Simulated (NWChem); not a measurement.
# U-wB97X/6-311+G(d,p) (density fitting with ahlrichs coulomb fitting) run of CH5Si (SMILES [CH2][SiH3])

What is the electronic atomisation energy of CH5Si at U-wB97X/6-311+G** (density fitting with ahlrichs coulomb fitting)? 

The results are computed with NWChem 7.3.0.

## Step 1: The structure to begin with

CH5Si has 7 atoms, charge 0, and is taken as a doublet. SMILES: `[CH2][SiH3]`. The coordinates come from a PBE0-D4/def2-TZVP relaxation.

Bond lengths: C1–Si2 1.840 Å, C1–H3 1.085 Å, C1–H4 1.085 Å, Si2–H5 1.492 Å, Si2–H6 1.487 Å, Si2–H7 1.487 Å. Angles: C1–Si2–H5 111.3°, C1–Si2–H6 110.4°, C1–Si2–H7 110.3°, Si2–C1–H3 122.6°, Si2–C1–H4 122.6°, H5–Si2–H6 107.7°, H5–Si2–H7 107.7°, H6–Si2–H7 109.4°, H3–C1–H4 114.8°.

## Step 2: The energy at U-wB97X/6-311+G(d,p) (density fitting with ahlrichs coulomb fitting) (run 1)

m1.nw

```
start m1
title "CH5Si wB97X"
memory total 2200 mb
geometry noautosym nocenter noautoz
 C    -0.172600   -1.103000    0.047400
 Si    0.132300    0.709800   -0.029000
 H    -1.139000   -1.522200    0.308500
 H     0.588300   -1.834800   -0.203800
 H    -0.191200    1.256600   -1.379100
 H    -0.719700    1.420100    0.961800
 H     1.563100    1.005600    0.248500
end
basis spherical bse
 C library 6-311+G**
 Si library 6-311+G**
 H library 6-311+G**
end
basis "cd basis" spherical
 C library "ahlrichs coulomb fitting"
 Si library "ahlrichs coulomb fitting"
 H library "ahlrichs coulomb fitting"
end
dft
 xc wb97x
 mult 2
 grid fine
 convergence energy 1e-08
 maxiter 100
 mulliken
 print low
end
task dft energy
```

The run is started by

```bash
$ nwchem m1.nw > m1.out
```

Output (excerpt; [...] marks lines left out):

```text
[...]
 d= 0,ls=0.0,diis     1   -330.5075684577 -3.87D+02  1.64D-03  1.14D-01     4.8
[...]
 d= 0,ls=0.0,diis    10   -330.5349756666 -8.52D-09  1.91D-07  5.33D-11    47.3
[...]
         Total DFT energy =     -330.534975666554
      One electron energy =     -566.458933391812
           Coulomb energy =      208.063866855148
    Exchange-Corr. energy =      -28.161844431320
 Nuclear repulsion energy =       56.021935301430
[...]
      Total Density - Mulliken Population Analysis
     ---------------------------------------------
    Atom       Charge   Shell Charges
 -----------   ------   -------------------------------------------------------
    1 C    6     6.59   1.11  0.88  0.61  0.75  1.46  0.65  1.10 -0.03  0.04  0.02
    2 Si  14    13.34   0.79  1.18  0.95  1.03  0.80  0.40  1.98  3.90  0.69  1.33  0.09  0.04  0.01  0.16
    3 H    1     0.82   0.27  0.46  0.07  0.03
    4 H    1     0.82   0.27  0.46  0.07  0.03
    5 H    1     1.14   0.25  0.58  0.30  0.01
    6 H    1     1.14   0.25  0.58  0.30  0.01
    7 H    1     1.14   0.25  0.58  0.30  0.01
[...]
      <S2> =      0.7543 (Exact =     0.7500)
[...]
```

It took 48 s on 1 thread of Intel Xeon Platinum 8375C at 2.90GHz (Ice Lake), shared host; peak memory 0.12 GiB.

## Step 3: The C atom, same level (run 2)

c.nw

```
start c
title "C energy"
memory stack 880 mb heap 220 mb global 1100 mb

geometry units angstrom noautosym nocenter noautoz
  C      0.000000     0.000000     0.000000
end

basis spherical bse
  * library 6-311+G**
end

basis "cd basis" spherical
  * library "ahlrichs coulomb fitting"
end

dft
  xc wb97x
  mult 3
  grid fine
  convergence energy 1e-08
  iterations 100
  mulliken
  print low
end

task dft
```

The run is started by

```bash
$ nwchem c.nw > c.out
```

Output (excerpt; [...] marks lines left out):

```text
[...]
 d= 0,ls=0.0,diis     1    -37.7870461138 -3.78D+01  1.26D-02  9.46D-02     0.3
[...]
 d= 0,ls=0.0,diis     8    -37.8440319095 -4.91D-11  2.53D-07  5.34D-12     1.3
[...]
         Total DFT energy =      -37.844031909506
      One electron energy =      -50.452404184768
           Coulomb energy =       17.833186504436
    Exchange-Corr. energy =       -5.224814229174
 Nuclear repulsion energy =        0.000000000000
[...]
      Total Density - Mulliken Population Analysis
     ---------------------------------------------
    Atom       Charge   Shell Charges
 -----------   ------   -------------------------------------------------------
    1 C    6     6.00   1.11  0.88  0.41  1.01  0.89  0.98  0.65  0.01  0.04  0.00
     --------------------------------------------
      Spin Density - Mulliken Population Analysis
     --------------------------------------------
    Atom       Charge   Shell Charges
 -----------   ------   -------------------------------------------------------
    1 C    6     2.00  -0.00  0.00  0.41  0.09  0.89 -0.08  0.65 -0.01  0.04 -0.00
[...]
      <S2> =      2.0053 (Exact =     2.0000)
[...]
```

Wall time 1.9 s (1 thread of Intel Xeon Platinum 8375C at 2.90GHz (Ice Lake), shared host); peak memory 0.11 GiB.

Run 3 isn't shown in full; the table further down has it.

## Step 4: The Si atom (run 4)

struct.nw

```
echo
start struct
title "Si"
memory total 2200 mb

geometry units angstrom noautosym nocenter noautoz
   Si     0.000000     0.000000     0.000000
end

basis spherical bse
   Si library 6-311+G**
end

basis "cd basis" spherical
   Si library "ahlrichs coulomb fitting"
end

dft
   xc wb97x
   mult 3
   grid fine
   convergence energy 1e-08
   iterations 100
   mulliken
   noprint "final vectors analysis"
end

task dft energy
```

Run the same way, it converges to -289.36088 Eh (log not shown).

## Step 5: The series

```csv
run,partner,energy (Eh),⟨S²⟩,wall time
1,base,-330.534976,0.754,48 s
2,atoms,-37.844032,2.005,1.9 s
3,atoms,-0.501396,0.750,0.87 s
4,atoms,-289.360884,2.003,2.9 s
```

## Step 6: What came out

At U-wB97X/6-311+G** (density fitting with ahlrichs coulomb fitting):

| quantity | value |
| --- | --- |
| Si atom: total energy | -289.36088 Eh |
| Si atom: ⟨S²⟩ | 2.003 |
| electronic atomisation energy | 22.397 eV |

Taking the molecule apart into free atoms costs 22.40 eV (2161 kJ/mol), before zero-point energy and without spin-orbit coupling. All runs together took 54 s, the longest 48 s.
